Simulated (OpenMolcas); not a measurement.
# Nb³⁺ with 5 ligands (fluoride): CASSCF and CASPT2 levels and susceptibility, part 2 of 2

Which state of Nb³⁺ lies lowest among these ligands, how large is the field, and what χT follows?

OpenMolcas 26.06; ANO-RCC-VDZP, DKH2, active space 2 electrons in 5 orbitals (4d), orbitals: per spin and parity. Surroundings: 5 ligands (fluoride, bromide on the axis) in square pyramid coordination (C4v) at 1.97 Å, the axial distance 2.565 Å. A charge of +0.4 e stands 2.6 Å behind each ligand. Ligand basis ANO-RCC-VDZP. Earlier steps stand in the parts before.

**6. CASPT2: IPEA 0.25, imaginary shift 0.1 (closed shells correlated: 4s 4p of the metal, with ligand shells; the Frozen line counts the rest)**

Contents of a.inp:

```
>>> COPY JOB001 $Project.JobIph
&CASPT2
Multistate=10 1 2 3 4 5 6 7 8 9 10
NoMult
Frozen=32
IPEA=0.25
Imaginary=0.1
MaxIter=60
WThr=0.0 0.3 0.05
PrWF=0.5
NoMix
>>> COPY JOB002 $Project.JobIph
&CASPT2
Multistate=15 1 2 3 4 5 6 7 8 9 10 11 12 13 14 15
NoMult
Frozen=32
IPEA=0.25
Imaginary=0.1
MaxIter=60
WThr=0.0 0.3 0.05
PrWF=0.5
NoMix
```

Output:

```text
Orbital specifications:
      -----------------------

      Symmetry species                           1
                                                 a
      Frozen orbitals                           32
      Inactive orbitals                         24
      Active orbitals                            5
      Secondary orbitals                        65
      Deleted orbitals                           0
      Number of basis functions                126
Type of calculation                        SS-CASPT2
      Fock operator                              state-specific
      IPEA shift                                 0.25
      Real shift                                 0.00
      Imaginary shift                            0.10
      The input orbitals will be transformed to quasi-canonical
Reference energy:       -6820.1700170194
      E2 (Non-variational):      -1.2504254272
      Shift correction:          -0.0012020985
      E2 (Variational):          -1.2516275257
      Total energy:           -6821.4216445452
      Residual norm:              0.0000005817
      Reference weight:           0.74130
      Contributions to the CASPT2 correlation energy
      Active & Virtual Only:         -0.0043738570
      One Inactive Excited:          -0.0964590294
      Two Inactive Excited:          -1.1495925408
Reference energy:       -6820.1560992585
      E2 (Non-variational):      -1.2571128941
      Shift correction:          -0.0012666908
      E2 (Variational):          -1.2583795849
      Total energy:           -6821.4144788434
      Residual norm:              0.0000003424
      Reference weight:           0.73777
      Contributions to the CASPT2 correlation energy
      Active & Virtual Only:         -0.0052638370
      One Inactive Excited:          -0.0955493878
      Two Inactive Excited:          -1.1562996694
::    CASPT2 Root  1     Total energy:  -6821.42164455
::    CASPT2 Root  2     Total energy:  -6821.41447884
::    CASPT2 Root  3     Total energy:  -6821.41447885
::    CASPT2 Root  4     Total energy:  -6821.38812483
::    CASPT2 Root  5     Total energy:  -6821.38276608
::    CASPT2 Root  6     Total energy:  -6821.38276609
::    CASPT2 Root  7     Total energy:  -6821.24394960
::    CASPT2 Root  8     Total energy:  -6821.23848180
::    CASPT2 Root  9     Total energy:  -6821.23848182
::    CASPT2 Root 10     Total energy:  -6821.17800034
Orbital specifications:
      -----------------------

      Symmetry species                           1
                                                 a
      Frozen orbitals                           32
      Inactive orbitals                         24
      Active orbitals                            5
      Secondary orbitals                        65
      Deleted orbitals                           0
      Number of basis functions                126
Type of calculation                        SS-CASPT2
      Fock operator                              state-specific
      IPEA shift                                 0.25
      Real shift                                 0.00
      Imaginary shift                            0.10
      The input orbitals will be transformed to quasi-canonical
Reference energy:       -6820.1344908341
      E2 (Non-variational):      -1.2613784854
      Shift correction:          -0.0012801112
      E2 (Variational):          -1.2626585966
      Total energy:           -6821.3971494307
      Residual norm:              0.0000002828
      Reference weight:           0.73715
      Contributions to the CASPT2 correlation energy
      Active & Virtual Only:         -0.0085264624
      One Inactive Excited:          -0.0975783138
      Two Inactive Excited:          -1.1552737092
Reference energy:       -6820.1278233021
      E2 (Non-variational):      -1.2608071049
      Shift correction:          -0.0012443149
      E2 (Variational):          -1.2620514198
      Total energy:           -6821.3898747219
      Residual norm:              0.0000003690
      Reference weight:           0.73810
      Contributions to the CASPT2 correlation energy
      Active & Virtual Only:         -0.0076123252
      One Inactive Excited:          -0.0996414039
      Two Inactive Excited:          -1.1535533758
::    CASPT2 Root  1     Total energy:  -6821.39714943
::    CASPT2 Root  2     Total energy:  -6821.38987472
::    CASPT2 Root  3     Total energy:  -6821.38695267
::    CASPT2 Root  4     Total energy:  -6821.38695263
::    CASPT2 Root  5     Total energy:  -6821.38025892
::    CASPT2 Root  6     Total energy:  -6821.36601975
::    CASPT2 Root  7     Total energy:  -6821.34996506
::    CASPT2 Root  8     Total energy:  -6821.34996503
::    CASPT2 Root  9     Total energy:  -6821.35744619
::    CASPT2 Root 10     Total energy:  -6821.28167219
::    CASPT2 Root 11     Total energy:  -6821.22682831
::    CASPT2 Root 12     Total energy:  -6821.20865175
::    CASPT2 Root 13     Total energy:  -6821.20865172
::    CASPT2 Root 14     Total energy:  -6821.16021468
::    CASPT2 Root 15     Total energy:  -6820.99945314
```

Time for this run: 2.2 min (1 thread of Arm Neoverse V2, shared host).

SS-CASPT2: lowest energy less the reference's lowest, -1.2516 hartree; reference weights 0.722 to 0.741.

Spin-free states:

```
  state  degeneracy  E (cm-1)
triplet           1         0
triplet           2      1573
singlet           1      5376
singlet           1      6973
triplet           1      7357
singlet           2      7614
triplet           2      8533
singlet           1      9083
singlet           1     12208
singlet           1     14090
singlet           2     15732
singlet           1     30720
triplet           1     39000
triplet           2     40200
singlet           1     42757
singlet           2     46747
triplet           1     53474
singlet           1     57377
singlet           1     92660
```

With spin-orbit coupling:

| E (cm-1) | Degeneracy | 2S+1 | g |
| --- | --- | --- | --- |
| 0 | 1 | 3 |  |
| 160 | 2 | 3 | 0.00 0.00 3.79 |
| 1690 | 1 | 3 |  |
| 1930 | 1 | 3 |  |
| 1940 | 1 | 3 |  |
| 1980 | 2 | 3 | 0.00 0.00 1.37 |
| 2060 | 1 | 3 |  |
| 5470 | 1 | 1 |  |
| 7340 | 1 | 1 |  |
| 7460 | 2 | 3 | 0.00 0.00 2.22 |
| 7670 | 1 | 3 |  |
| 8150 | 2 | 1 | 0.00 0.00 0.18 |
| 8650 | 1 | 3 |  |
| 8790 | 1 | 3 |  |
| 8880 | 2 | 3 | 0.00 0.00 1.66 |
| 9000 | 1 | 3 |  |
| 9130 | 1 | 3 |  |
| 9530 | 1 | 1 |  |
| 12540 | 1 | 1 |  |
| 14460 | 1 | 1 |  |
| 16060 | 2 | 1 | 0.00 0.00 1.41 |
| 31050 | 1 | 1 |  |
| 39150 | 1 | 3 |  |
| 39230 | 2 | 3 | 0.00 0.00 3.93 |

Powder χT (cm³ K/mol): 0.01 at 2 K, 0.01 at 5 K, 0.03 at 10 K, 0.06 at 20 K, 0.15 at 50 K, 0.31 at 100 K, 0.41 at 150 K, 0.48 at 200 K, 0.52 at 250 K, 0.56 at 300 K.

**7. The methods side by side**

A. CASSCF
B. SS-CASPT2, IPEA 0.25, imaginary shift 0.1 (closed shells correlated: 4s 4p of the metal, with ligand shells; the Frozen line counts the rest)

```
method  ground state  first state of that spin (cm-1)  first gap with spin-orbit (cm-1)  χT at 300 K
     A       triplet                     triplet 3055                              89.1         0.75
     B       triplet                     triplet 1573                             163.0         0.56
```

**8. Summary of results**

The summary covers parts 1 to 2.

```
                                            quantity                                                                                                                                          value
                                              method  SS-CASPT2, IPEA 0.25, imaginary shift 0.1 (closed shells correlated: 4s 4p of the metal, with ligand shells; the Frozen line counts the rest)
                              spin-free ground state                                                                                                            triplet, 1-fold in its orbital part
first state of the same spin within the active space                                                                                                                           triplet at 1570 cm⁻¹
                                        lowest level                                                                                                                                         1-fold
                                          next level                                                                                                                                     163.0 cm⁻¹
                                         χT at 300 K                                                                                                                                 0.56 cm³ K/mol
                           effective moment at 300 K                                                                                                                                        2.12 μB
```

Cost by method:

```
                                              method  time of its own steps  time with the reference
                                           A. CASSCF                   39 s                     39 s
B. SS-CASPT2, IPEA 0.25, imaginary shift 0.1, +4s 4p                2.2 min                  2.8 min
```

Times are of one thread on a shared host.

In words: The spin-free ground state (triplet) is 1-fold and keeps the highest spin of the shell. χT at 300 K is 0.56, against 1.00 cm³ K/mol for the spin alone, so spin-orbit coupling lowers it.
